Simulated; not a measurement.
# KP2: from a guess to a relaxed structure, part 2 of 2

The task: take a trial cell of KP2 to zero force and stress.

DFT PBE+D3(BJ), scalar-relativistic, plane waves, PAW. The steps go on from the part before.

## (4) Full relaxation

The end of the coarse run is made exact in the group found at a tolerance of 0.06 Å and reduced to its primitive cell.

Input file input.yaml:

```yaml
crystal:
  lattice:
    - [3.8072556056, 0.0, 0.0]
    - [-1.9036278028, 3.2971800731, 0.0]
    - [0.0, 0.0, 5.5611122277]
  atoms:
    - { symbol: K, position: [0.0, 0.0, 0.5] }
    - { symbol: P, position: [0.3333333333, 0.6666666667, 0.926941731] }
    - { symbol: P, position: [0.6666666667, 0.3333333333, 0.073058269] }
basis:
  ecutwfc: 420
kpoints:
  mp_grid: { grid: [12, 12, 8] }
hamiltonian:
  xc: pbe
  dispersion: d3bj
scf:
  occupations: { method: gaussian, width: 0.1 }
output:
  forces: true
  stress: true
  eigenvalues: true
relax:
  adjacent_minimum: "off"
  f_tol: 0.01
  max_steps: 80
  cell: { stress_tol: 0.05 }
```

Launch:

```
$ dft run input.yaml --threads 1 --pin off --max-ram 2048MiB --backend cpu --events-out ev --progress --plain --runs-dir out
```

Standard output:

```text
Warning: RAYON_NUM_THREADS=1 ignored (pool sized by the plan → 1); use --threads N
[... 9 set-up lines as earlier in the session ...]
Crystal: 3 atoms, lattice volume = 69.810 Å³
Basis set: ecut = 420 eV, 1387 PW (Γ), exchange–correlation on 54×54×80 points (8 copies of the dense FFT grid, shifted against one another)
Bands: 14, of which v1, the nominal top of the filled ones, is band 10 counted from 1 (9 counted from 0)
[... 1 set-up line as earlier in the session ...]
Space group: P-3m1 (ITA 164), of the structure as read, at distance tolerance 4.1e-5 Å
k-points: 131 of 1152
[... 8 set-up lines as earlier in the session ...]
SCF iter   1: F=—  HF=-3050.472502 eV  |F-HF|=—  |Δ(HF+E_count)|=         —  Δρ=2.68e-3  dr2=7.67e-3  ethr=1.77e-3  ⟨swp⟩=6.6  Hψ=12166  notcnv=0
preconditioner: auto → none  [metal: Δε(μ)=0.016 eV  Ē_g=11.889 eV  σ=0.100 eV  W_gap=0.09  n_scr=8 (ndim 8)  ℏωp=18.3 eV  f_vac=0.000  D(μ)=1.41/eV (n_scr^D=8)  sad-step TF]
SCF iter   2: F=—  HF=-3050.469432 eV  |F-HF|=—  |Δ(HF+E_count)|=   3.07e-3  Δρ=1.56e-3  dr2=3.10e-3  ethr=4.04e-5  ⟨swp⟩=2.6  Hψ=4138  notcnv=0
SCF iter   3: F=—  HF=-3050.468751 eV  |F-HF|=—  |Δ(HF+E_count)|=   6.81e-4  Δρ=3.17e-4  dr2=1.54e-4  ethr=1.63e-5  ⟨swp⟩=2.8  Hψ=2986  notcnv=0
SCF iter   4: F=—  HF=-3050.468728 eV  |F-HF|=—  |Δ(HF+E_count)|=   2.27e-5  Δρ=9.54e-5  dr2=8.95e-6  ethr=8.12e-7  ⟨swp⟩=2.3  Hψ=2588  notcnv=0
SCF iter   5: F=—  HF=-3050.468733 eV  |F-HF|=—  |Δ(HF+E_count)|=   5.47e-6  Δρ=2.74e-5  dr2=5.21e-7  ethr=4.71e-8  ⟨swp⟩=3.2  Hψ=3347  notcnv=0  defer=1
SCF iter   6: F=-3050.468734 eV  HF=-3050.468734 eV  |F-HF|=1.16e-8  |Δ(HF+E_count)|=   2.95e-7  Δρ=6.24e-6  dr2=4.19e-8  ethr=5.26e-10  ⟨swp⟩=9.1  Hψ=11010  notcnv=0
SCF 1 converged in 6 iterations: F = -3050.468734 eV  dr2 = 4.19e-8
relax step   1: F+E_penalty+E_count = -3050.46873374 eV  Δ(F+E_penalty+E_count) = +0.000e0 eV  max|allowed force component| = 1.136e-1 eV/Å  Δτ_max = 0.0000 Å  P = -0.231 GPa  Ω = 69.810 Å³  (6 SCF iters, dr2 threshold 1.00e-7 eV, accepted)
Crystal: 3 atoms, lattice volume = 69.823 Å³
[... 2 set-up lines as earlier in the session ...]
iter 1 solved again at ethr=6.93e-7 eV; its pass at ethr=3.10e-3 eV (dr2=1.32e-4 eV) is discarded
SCF iter   1: F=—  HF=-3050.469829 eV  |F-HF|=—  |Δ(HF+E_count)|=         —  Δρ=4.63e-4  dr2=1.24e-4  ethr=6.93e-7  ⟨swp⟩=3.0  Hψ=13745  notcnv=0
preconditioner: auto → none  [metal: Δε(μ)=0.010 eV  Ē_g=11.913 eV  σ=0.100 eV  W_gap=0.06  n_scr=8 (ndim 8)  ℏωp=18.3 eV  f_vac=0.000  D(μ)=1.46/eV (n_scr^D=8)]
SCF iter   2: F=—  HF=-3050.469806 eV  |F-HF|=—  |Δ(HF+E_count)|=   2.32e-5  Δρ=1.98e-4  dr2=1.77e-5  ethr=6.54e-7  ⟨swp⟩=2.2  Hψ=2429  notcnv=0
SCF iter   3: F=—  HF=-3050.469804 eV  |F-HF|=—  |Δ(HF+E_count)|=   1.34e-6  Δρ=4.01e-5  dr2=9.08e-7  ethr=9.33e-8  ⟨swp⟩=1.4  Hψ=1974  notcnv=0
iter 4 did not close the SCF: its close was put off for the readings that it lacked (scf_convergence_deferred on its scf_iter line)
SCF iter   4: F=-3050.469804 eV  HF=-3050.469804 eV  |F-HF|=5.78e-9  |Δ(HF+E_count)|=   3.32e-8  Δρ=5.02e-6  dr2=1.39e-8  ethr=4.78e-9  ⟨swp⟩=2.2  Hψ=2569  notcnv=0
iter 5 did not close the SCF: its close was put off for the readings that it lacked (scf_convergence_deferred on its scf_iter line)
SCF iter   5: F=-3050.469804 eV  HF=-3050.469804 eV  |F-HF|=8.15e-10  |Δ(HF+E_count)|=   8.63e-9  Δρ=1.12e-6  dr2=8.02e-10  ethr=7.30e-11  ⟨swp⟩=2.9  Hψ=3373  notcnv=0
SCF iter   6: F=-3050.469804 eV  HF=-3050.469804 eV  |F-HF|=1.09e-11  |Δ(HF+E_count)|=  9.96e-10  Δρ=1.96e-7  dr2=2.35e-11  ethr=4.22e-12  ⟨swp⟩=2.9  Hψ=8325  notcnv=0
SCF 2 converged in 6 iterations: F = -3050.469804 eV  dr2 = 2.35e-11
relax step   2: F+E_penalty+E_count = -3050.46980429 eV  Δ(F+E_penalty+E_count) = -1.071e-3 eV  max|allowed force component| = 1.197e-2 eV/Å  Δτ_max = 0.0083 Å  P = -0.170 GPa  Ω = 69.823 Å³  energy of the carried Pulay correction = -1.008e-6 eV  (6 SCF iters, dr2 threshold 3.00e-7 eV, accepted)
Crystal: 3 atoms, lattice volume = 69.621 Å³
Basis set: ecut = 420 eV, 1363 PW (Γ), exchange–correlation on 54×54×80 points (8 copies of the dense FFT grid, shifted against one another)
iter 1 solved again at ethr=9.55e-8 eV; its pass at ethr=3.10e-3 eV (dr2=1.81e-5 eV) is discarded
SCF iter   1: F=—  HF=-3050.470050 eV  |F-HF|=—  |Δ(HF+E_count)|=         —  Δρ=1.16e-4  dr2=1.76e-5  ethr=9.55e-8  ⟨swp⟩=3.1  Hψ=14011  notcnv=0
preconditioner: auto → none  [metal: Δε(μ)=0.011 eV  Ē_g=11.921 eV  σ=0.100 eV  W_gap=0.06  n_scr=8 (ndim 8)  ℏωp=18.3 eV  f_vac=0.000  D(μ)=1.45/eV (n_scr^D=8)]
SCF iter   2: F=—  HF=-3050.470051 eV  |F-HF|=—  |Δ(HF+E_count)|=   1.37e-6  Δρ=4.80e-5  dr2=9.01e-7  ethr=9.25e-8  ⟨swp⟩=2.0  Hψ=2363  notcnv=0
iter 3 did not close the SCF: its close was put off for the readings that it lacked (scf_convergence_deferred on its scf_iter line)
SCF iter   3: F=-3050.470051 eV  HF=-3050.470051 eV  |F-HF|=8.48e-8  |Δ(HF+E_count)|=   2.64e-7  Δρ=2.01e-5  dr2=1.47e-7  ethr=4.74e-9  ⟨swp⟩=2.0  Hψ=2246  notcnv=0
iter 4 did not close the SCF: its close was put off for the readings that it lacked (scf_convergence_deferred on its scf_iter line)
SCF iter   4: F=-3050.470051 eV  HF=-3050.470051 eV  |F-HF|=9.10e-10  |Δ(HF+E_count)|=   9.74e-8  Δρ=1.45e-6  dr2=1.10e-9  ethr=7.72e-10  ⟨swp⟩=2.5  Hψ=2795  notcnv=0
iter 5 did not close the SCF: its close was put off for the readings that it lacked (scf_convergence_deferred on its scf_iter line)
SCF iter   5: F=-3050.470051 eV  HF=-3050.470051 eV  |F-HF|=9.09e-12  |Δ(HF+E_count)|=  9.66e-10  Δρ=1.73e-7  dr2=1.80e-11  ethr=5.81e-12  ⟨swp⟩=2.3  Hψ=3092  notcnv=0
SCF iter   6: F=-3050.470051 eV  HF=-3050.470051 eV  |F-HF|=4.55e-13  |Δ(HF+E_count)|=  1.50e-11  Δρ=2.43e-8  dr2=3.47e-13  ethr=1.00e-12  ⟨swp⟩=2.4  Hψ=6764  notcnv=0
SCF 3 converged in 6 iterations: F = -3050.470051 eV  dr2 = 3.47e-13
relax step   3: F+E_penalty+E_count = -3050.47005143 eV  Δ(F+E_penalty+E_count) = -2.471e-4 eV  max|allowed force component| = 1.925e-3 eV/Å  Δτ_max = 0.0012 Å  P = -0.057 GPa  Ω = 69.621 Å³  energy of the carried Pulay correction = +1.462e-5 eV  (6 SCF iters, dr2 threshold 1.51e-7 eV, accepted)
Crystal: 3 atoms, lattice volume = 69.458 Å³
iter 1 solved again at ethr=7.57e-8 eV; its pass at ethr=3.10e-3 eV (dr2=1.44e-5 eV) is discarded
SCF iter   1: F=—  HF=-3050.470133 eV  |F-HF|=—  |Δ(HF+E_count)|=         —  Δρ=9.96e-5  dr2=1.28e-5  ethr=7.57e-8  ⟨swp⟩=3.1  Hψ=14006  notcnv=0
preconditioner: auto → none  [metal: Δε(μ)=0.010 eV  Ē_g=11.924 eV  σ=0.100 eV  W_gap=0.06  n_scr=8 (ndim 8)  ℏωp=18.4 eV  f_vac=0.000  D(μ)=1.45/eV (n_scr^D=8)]
SCF iter   2: F=—  HF=-3050.470136 eV  |F-HF|=—  |Δ(HF+E_count)|=   3.16e-6  Δρ=4.14e-5  dr2=6.37e-7  ethr=6.71e-8  ⟨swp⟩=2.0  Hψ=2349  notcnv=0
SCF iter   3: F=—  HF=-3050.470136 eV  |F-HF|=—  |Δ(HF+E_count)|=   3.12e-7  Δρ=1.73e-5  dr2=9.97e-8  ethr=3.35e-9  ⟨swp⟩=2.4  Hψ=2508  notcnv=0
iter 4 did not close the SCF: its close was put off for the readings that it lacked (scf_convergence_deferred on its scf_iter line)
SCF iter   4: F=-3050.470136 eV  HF=-3050.470136 eV  |F-HF|=7.30e-10  |Δ(HF+E_count)|=   9.87e-8  Δρ=1.57e-6  dr2=1.36e-9  ethr=5.25e-10  ⟨swp⟩=2.7  Hψ=3003  notcnv=0
iter 5 did not close the SCF: its close was put off for the readings that it lacked (scf_convergence_deferred on its scf_iter line)
SCF iter   5: F=-3050.470136 eV  HF=-3050.470136 eV  |F-HF|=1.91e-11  |Δ(HF+E_count)|=  8.70e-10  Δρ=2.57e-7  dr2=3.79e-11  ethr=7.15e-12  ⟨swp⟩=3.0  Hψ=3562  notcnv=0
SCF iter   6: F=-3050.470136 eV  HF=-3050.470136 eV  |F-HF|=0.00e0  |Δ(HF+E_count)|=  2.55e-11  Δρ=4.57e-8  dr2=1.09e-12  ethr=1.00e-12  ⟨swp⟩=2.4  Hψ=6695  notcnv=0
SCF 4 converged in 6 iterations: F = -3050.470136 eV  dr2 = 1.09e-12
relax step   4: F+E_penalty+E_count = -3050.47013623 eV  Δ(F+E_penalty+E_count) = -8.480e-5 eV  max|allowed force component| = 2.128e-3 eV/Å  Δτ_max = 0.0003 Å  P = +0.020 GPa  Ω = 69.458 Å³  energy of the carried Pulay correction = +2.724e-5 eV  (6 SCF iters, dr2 threshold 3.64e-8 eV, accepted)
[... 1 set-up line as earlier in the session ...]
iter 1 solved again at ethr=8.35e-8 eV; its pass at ethr=3.10e-3 eV (dr2=1.59e-5 eV) is discarded
SCF iter   1: F=—  HF=-3050.470102 eV  |F-HF|=—  |Δ(HF+E_count)|=         —  Δρ=4.97e-6  dr2=1.79e-9  ethr=8.35e-8  ⟨swp⟩=4.9  Hψ=19050  notcnv=0
eigensolver tolerance schedule: the retry pair's looser diagonalisation over-reported the residual by 8888.26 of it (diagonalisation noise at 0.32 of the residual, at the tolerance the schedule requests for it); recorded, not acted on — ethr = c·dr2/N_el stays at c = 1.0e-1
SCF iter   2: F=—  HF=-3050.470108 eV  |F-HF|=—  |Δ(HF+E_count)|=   6.10e-6  Δρ=2.52e-6  dr2=4.99e-10  ethr=9.40e-12  ⟨swp⟩=3.9  Hψ=4214  notcnv=0
SCF iter   3: F=—  HF=-3050.470108 eV  |F-HF|=—  |Δ(HF+E_count)|=   5.22e-9  Δρ=5.05e-7  dr2=5.49e-11  ethr=2.62e-12  ⟨swp⟩=2.1  Hψ=2989  notcnv=0
iter 4 did not close the SCF: its close was put off for the readings that it lacked (scf_convergence_deferred on its scf_iter line)
SCF iter   4: F=-3050.470108 eV  HF=-3050.470108 eV  |F-HF|=9.09e-13  |Δ(HF+E_count)|=  1.78e-10  Δρ=1.13e-7  dr2=5.95e-12  ethr=1.00e-12  ⟨swp⟩=2.4  Hψ=2358  notcnv=0
iter 5 did not close the SCF: its close was put off for the readings that it lacked (scf_convergence_deferred on its scf_iter line)
SCF iter   5: F=-3050.470108 eV  HF=-3050.470108 eV  |F-HF|=0.00e0  |Δ(HF+E_count)|=    0.00e0  Δρ=4.69e-8  dr2=1.21e-12  ethr=1.00e-12  ⟨swp⟩=1.0  Hψ=1838  notcnv=0
iter 6 did not close the SCF: its close was put off for the readings that it lacked (scf_convergence_deferred on its scf_iter line)
SCF iter   6: F=-3050.470108 eV  HF=-3050.470108 eV  |F-HF|=0.00e0  |Δ(HF+E_count)|=    0.00e0  Δρ=1.12e-8  dr2=5.56e-14  ethr=1.00e-12  ⟨swp⟩=1.0  Hψ=1838  notcnv=0
iter 7 did not close the SCF: its close was put off for the readings that it lacked (scf_convergence_deferred on its scf_iter line)
SCF iter   7: F=-3050.470108 eV  HF=-3050.470108 eV  |F-HF|=9.09e-13  |Δ(HF+E_count)|=  9.09e-13  Δρ=1.47e-9  dr2=5.92e-16  ethr=1.00e-12  ⟨swp⟩=1.0  Hψ=1835  notcnv=0
SCF iter   8: F=-3050.470108 eV  HF=-3050.470108 eV  |F-HF|=9.09e-13  |Δ(HF+E_count)|=  1.82e-12  Δρ=3.78e-10  dr2=4.75e-17  ethr=1.00e-12  ⟨swp⟩=5.2  Hψ=8556  notcnv=0
SCF 5 converged in 8 iterations: F = -3050.470108 eV  dr2 = 4.75e-17
relax step   5: F+E_penalty+E_count = -3050.47010774 eV  Δ(F+E_penalty+E_count) = +2.849e-5 eV  max|allowed force component| = 2.135e-3 eV/Å  Δτ_max = 0.0000 Å  P = +0.019 GPa  Ω = 69.458 Å³  stress off target by 3.22e-2 GPa  SCF on the basis re-selected at this cell (its energy is not comparable with the rows above)  (8 SCF iters)
basis re-selected at this cell: Δ(F+E_penalty+E_count) = +2.849e-5 eV, ΔP = -0.001 GPa vs the last step (what re-selecting the basis moved, of the pressure what is left beyond the Pulay correction that the steps carried, after the strain that the cell walked since its last selection, with what the two solves' SCF thresholds leave and, on support functions, any second-order correction that the steps lacked; it is no measure of the basis error at this ecutwfc). This SCF's stress stands 3.22e-2 GPa from its target on what of the cell is left free (relax.cell.stress_tol is 5.00e-2 GPa) and its largest allowed force component is 2.13e-3 eV/Å (relax.f_tol is 1.00e-2 eV/Å): within both
SCF converged after 8 iterations
Free energy (F): -3050.470108 eV
Harris-Foulkes:  -3050.470108 eV  (|F-HF|=9.09e-13)
Internal energy: -3050.462841 eV  (E = F + TS)
E sigma→0 (E₀):  -3050.466474 eV
Entropy (-TS):   -0.007267 eV (-2.422 meV/atom)
Fermi energy:    6.927767 eV
--- Per-component energies (eV) ---
  E_band       = -82.497737
  E_kinetic    = 394.634453
  E_local      = -653.052570  (includes V_loc(G=0)·N_el)
  E_nonlocal   = 80.630090
  E_hartree    = 212.896758
  E_xc         = -258.172068
  E_vxc        = -286.514420  (∫ρ·V_xc dr)
  E_paw        = -1920.507345  (= ΣΔE_a)
  E_vpaw       = -43.988809  (= ΣTr[D̂ρ^β])
  E_aug_tail   = 0.000004  (compensation charges beyond the density's cutoff)
  E_ewald      = -905.933936
  E_disp       = -0.958226  (pairwise vdW)
  E_smearing   = -0.007267  (= −TS)
  E_closure    = -0.000000  (closes the sum)
  Σ components = -3050.470108   (vs F -3050.470108, Δ=0.00e0)
--- Forces (eV/Å), atoms counted from 1 ---
  atom   1  K      0.00000000     0.00000000     0.00000000
  atom   2  P      0.00000000    -0.00000000    -0.00213494
  atom   3  P     -0.00000000     0.00000000     0.00213494
  max |Σ_I F_I| component: 7.40e-32 eV/Å
--- Stress (GPa, compression-positive) ---
        0.032243       0.000000       0.000000
        0.000000       0.032243      -0.000000
        0.000000      -0.000000      -0.008312
  P = ⅓ Tr σ = 0.0187 GPa (0.187 kbar)
--- Band table (eV; the first three rows and the last of 131) ---
  k-point 0: bands = ["-24.0828", "-7.6677", "-7.4432", "-7.4432", "-7.1342", "0.7454", "3.5440", "3.5440", "5.3478", "5.5046", "7.9898", "7.9898", "10.6379", "12.6240"]
  k-point 1: bands = ["-24.0827", "-7.7701", "-7.4431", "-7.4431", "-7.0087", "0.6497", "3.5487", "3.5487", "5.2039", "5.8331", "7.9546", "7.9546", "10.5021", "12.5628"]
  k-point 2: bands = ["-24.0826", "-7.9329", "-7.4427", "-7.4427", "-6.7887", "0.4309", "3.5600", "3.5600", "5.1192", "6.3885", "7.8731", "7.8731", "10.1451", "12.2236"]
  k-point 130: bands = ["-24.0359", "-7.7285", "-7.7285", "-7.5590", "-4.0926", "-4.0926", "0.8228", "3.9928", "3.9928", "8.4291", "10.0348", "10.0348", "11.5860", "11.5860"]
--- Relaxed structure (4 steps of the walk, 4 accepted, 1 SCFs on fresh bases) ---
  F+E_penalty+E_count = -3050.47010774 eV   max|allowed force component| = 2.135e-3 eV/Å   (the final SCF, on the basis selected at the relaxed cell)
  cell:  # Å, volume = 69.4581 Å³
    - [3.8114707566882737, -3.7990276350808156e-33, 3.086709953503163e-33]
    - [-1.9057353783441369, 3.300830501073542, -7.480356402558385e-19]
    - [4.855457203455512e-33, -1.261656947307474e-18, 5.520863331597406]
  atoms:
    - { symbol: K, position: [2.407412430484045e-34, 2.407412430484045e-35, 0.5] }
    - { symbol: P, position: [0.3333333333333333, 0.6666666666666666, 0.9286841542768116] }
    - { symbol: P, position: [0.6666666666666666, 0.3333333333333333, 0.07131584572318833] }
```

It took 35 s on 1 thread of AMD EPYC 7R43 (Zen 3), shared host; peak memory 0.45 GiB.

The steps of the relaxation:

```
step  energy from step 1 (eV/cell)  largest force component (eV/Å)  pressure (GPa)  volume (Å³)
   1                        0.0000                          0.1136           -0.23        69.81
   2                       -0.0011                          0.0120           -0.17        69.82
   3                       -0.0013                          0.0019           -0.06        69.62
   4                       -0.0014                          0.0021            0.02        69.46
   5                       -0.0014                          0.0021            0.02        69.46
```

Step 1 is the start. Step 5 repeats the geometry before it on a plane-wave basis chosen anew for that cell, so its energy need not be comparable with the rows above.

|  | before | after | change |
| --- | --- | --- | --- |
| a (Å) | 3.807 | 3.811 | +0.1 % |
| b (Å) | 3.807 | 3.811 | +0.1 % |
| c (Å) | 5.561 | 5.521 | -0.7 % |
| volume (Å³/atom) | 23.27 | 23.15 | -0.5 % |
| shortest distance (Å) | 2.344 | 2.337 | -0.3 % |
| space group (0.01 Å) | P-3m1 | P-3m1 | same |

Forces and stress were held to the start's 12 operations: a distortion of lower symmetry was not tested.

## (5) Variant: ecutwfc 200 eV

Input file input.yaml:

```yaml
crystal:
  lattice:
    - [3.8114707567, 0.0, 0.0]
    - [-1.9057353783, 3.3008305011, 0.0]
    - [0.0, 0.0, 5.5208633316]
  atoms:
    - { symbol: K, position: [0.0, 0.0, 0.5] }
    - { symbol: P, position: [0.3333333333, 0.6666666667, 0.9286841543] }
    - { symbol: P, position: [0.6666666667, 0.3333333333, 0.0713158457] }
basis:
  ecutwfc: "200 eV"
kpoints:
  mp_grid: { grid: [12, 12, 8] }
hamiltonian:
  xc: pbe
  dispersion: d3bj
scf:
  occupations: { method: gaussian, width: 0.1 }
output:
  forces: true
  eigenvalues: true
  stress: true
```

Launch:

```
$ dft run input.yaml --threads 1 --pin off --max-ram 2048MiB --backend cpu --events-out ev --progress --plain --runs-dir out
```

Standard output:

```text
Warning: basis.ecutwfc = 200 eV is below the records' recommended 420 eV, and the density's cutoff is lower with it unless basis.ecutrho_ratio is high enough to keep the records' density cutoff: compare with a run at a higher cutoff
Warning: RAYON_NUM_THREADS=1 ignored (pool sized by the plan → 1); use --threads N
[... 9 set-up lines as earlier in the session ...]
Crystal: 3 atoms, lattice volume = 69.458 Å³
Basis set: ecut = 200 eV, 463 PW (Γ), exchange–correlation on 36×36×54 points (8 copies of the dense FFT grid, shifted against one another)
Bands: 14, of which v1, the nominal top of the filled ones, is band 10 counted from 1 (9 counted from 0)
[... 2 set-up lines as earlier in the session ...]
k-points: 131 of 1152
[... 8 set-up lines as earlier in the session ...]
SCF iter   1: F=—  HF=-3048.404774 eV  |F-HF|=—  |Δ(HF+E_count)|=         —  Δρ=1.72e-2  dr2=8.25e-2  ethr=1.77e-3  ⟨swp⟩=5.7  Hψ=11059  notcnv=0
preconditioner: auto → none  [metal: Δε(μ)=0.020 eV  Ē_g=11.909 eV  σ=0.100 eV  W_gap=0.11  n_scr=8 (ndim 8)  ℏωp=18.4 eV  f_vac=0.000  D(μ)=1.38/eV (n_scr^D=2)  sad-step TF]
SCF iter   2: F=—  HF=-3048.391735 eV  |F-HF|=—  |Δ(HF+E_count)|=   1.30e-2  Δρ=8.49e-3  dr2=1.93e-2  ethr=4.34e-4  ⟨swp⟩=2.2  Hψ=4134  notcnv=0  defer=23
SCF iter   3: F=—  HF=-3048.391995 eV  |F-HF|=—  |Δ(HF+E_count)|=   2.60e-4  Δρ=6.89e-4  dr2=1.49e-4  ethr=1.02e-4  ⟨swp⟩=2.0  Hψ=3071  notcnv=0  defer=23
SCF iter   4: F=—  HF=-3048.392155 eV  |F-HF|=—  |Δ(HF+E_count)|=   1.60e-4  Δρ=8.35e-5  dr2=6.89e-6  ethr=7.82e-7  ⟨swp⟩=2.9  Hψ=3118  notcnv=0  defer=23
SCF iter   5: F=—  HF=-3048.392377 eV  |F-HF|=—  |Δ(HF+E_count)|=   2.22e-4  Δρ=1.75e-5  dr2=2.89e-7  ethr=3.63e-8  ⟨swp⟩=2.0  Hψ=2476  notcnv=0  defer=23
SCF iter   6: F=-3048.392377 eV  HF=-3048.392377 eV  |F-HF|=4.70e-9  |Δ(HF+E_count)|=   3.66e-8  Δρ=3.46e-6  dr2=1.46e-8  ethr=5.26e-10  ⟨swp⟩=7.2  Hψ=9434  notcnv=0
SCF 1 converged in 6 iterations: F = -3048.392377 eV  dr2 = 1.46e-8
SCF converged after 6 iterations
Free energy (F): -3048.392377 eV
Harris-Foulkes:  -3048.392377 eV  (|F-HF|=4.70e-9)
Internal energy: -3048.385276 eV  (E = F + TS)
E sigma→0 (E₀):  -3048.388827 eV
Entropy (-TS):   -0.007101 eV (-2.367 meV/atom)
Fermi energy:    7.014827 eV
--- Per-component energies (eV) ---
  E_band       = -82.617839
  E_kinetic    = 391.976298
  E_local      = -647.603560  (includes V_loc(G=0)·N_el)
  E_nonlocal   = 81.645861
  E_hartree    = 210.718102
  E_xc         = -257.779156
  E_vxc        = -286.066031  (∫ρ·V_xc dr)
  E_paw        = -1920.450717  (= ΣΔE_a)
  E_vpaw       = -44.006575  (= ΣTr[D̂ρ^β])
  E_aug_tail   = 0.000060  (compensation charges beyond the density's cutoff)
  E_ewald      = -905.933936
  E_disp       = -0.958226  (pairwise vdW)
  E_smearing   = -0.007101  (= −TS)
  E_closure    = 0.000000  (closes the sum)
  Σ components = -3048.392377   (vs F -3048.392377, Δ=0.00e0)
--- Forces (eV/Å), atoms counted from 1 ---
  atom   1  K      0.00000000     0.00000000     0.00000000
  atom   2  P      0.00000000     0.00000000     0.01703351
  atom   3  P      0.00000000    -0.00000000    -0.01703351
  max |Σ_I F_I| component: 7.40e-17 eV/Å
--- Stress (GPa, compression-positive) ---
       -0.343111       0.000000       0.000000
        0.000000      -0.343111       0.000000
        0.000000       0.000000       0.076731
  P = ⅓ Tr σ = -0.2032 GPa (-2.032 kbar)
--- Band table (eV; the first three rows and the last of 131) ---
  k-point 0: bands = ["-24.3340", "-7.7513", "-7.5540", "-7.5540", "-7.0064", "0.9180", "3.5151", "3.5151", "5.5387", "5.5394", "7.9873", "7.9873", "10.7110", "12.8215"]
  k-point 1: bands = ["-24.3312", "-7.8273", "-7.5395", "-7.5395", "-6.8885", "0.8270", "3.5206", "3.5206", "5.3723", "5.8839", "7.9557", "7.9557", "10.5806", "12.8265"]
  k-point 2: bands = ["-24.3281", "-7.9521", "-7.5385", "-7.5385", "-6.6753", "0.6098", "3.5316", "3.5316", "5.3389", "6.4253", "7.8775", "7.8775", "10.2589", "12.4524"]
  k-point 130: bands = ["-24.2809", "-7.8025", "-7.8025", "-7.6304", "-3.8969", "-3.8969", "0.8006", "4.0130", "4.0130", "8.4872", "10.1529", "10.1529", "11.7337", "11.7337"]
```

Run time: 2.4 s. Hardware: 1 thread of AMD EPYC 7R43 (Zen 3), shared host; peak memory 0.36 GiB.

| run | ending | energy change | pressure (GPa) | gap (eV) | force (eV/Å) | cycles | time |
| --- | --- | --- | --- | --- | --- | --- | --- |
| step 4 | converged | 0 | 0.0 | 0.00 | 0.00 | - | 35 s |
| variant | converged | +692.6 meV/atom | -0.2 | 0.00 | 0.02 | 6 | 2.4 s |

Changing the cutoff moves the energy by +692.6 meV/atom. The lower cutoff gives the higher energy: the smaller basis describes the state less well. The log warns that the cutoff is under what these potentials recommend, so the shift is basis error. The variant is not converged in its settings.

## (6) Results

What follows sums up all 2 parts. Changes of volume or cell count from the first structure of part 1.

| quantity | value |
| --- | --- |
| symmetry at the end (tolerance 0.05 Å) | space group P-3m1 (No. 164) |
| conventional cell | a = 3.811 Å, b = 3.811 Å, c = 5.521 Å, α = 90.00°, β = 90.00°, γ = 120.00° |
| volume | 23.15 Å³/atom |
| energy over the elements, black P | -0.16 eV/atom |
| gap on the mesh | none (metal) |

In words: The space group P-3m1 (No. 164) is kept, and the volume per atom shrinks by 28.9 % from the first guess. It lies below the elements, which doesn't yet make it stable: competing phases were not computed in this session. No finished test with a distortion of lower symmetry is shown, so the end may be a saddle point.
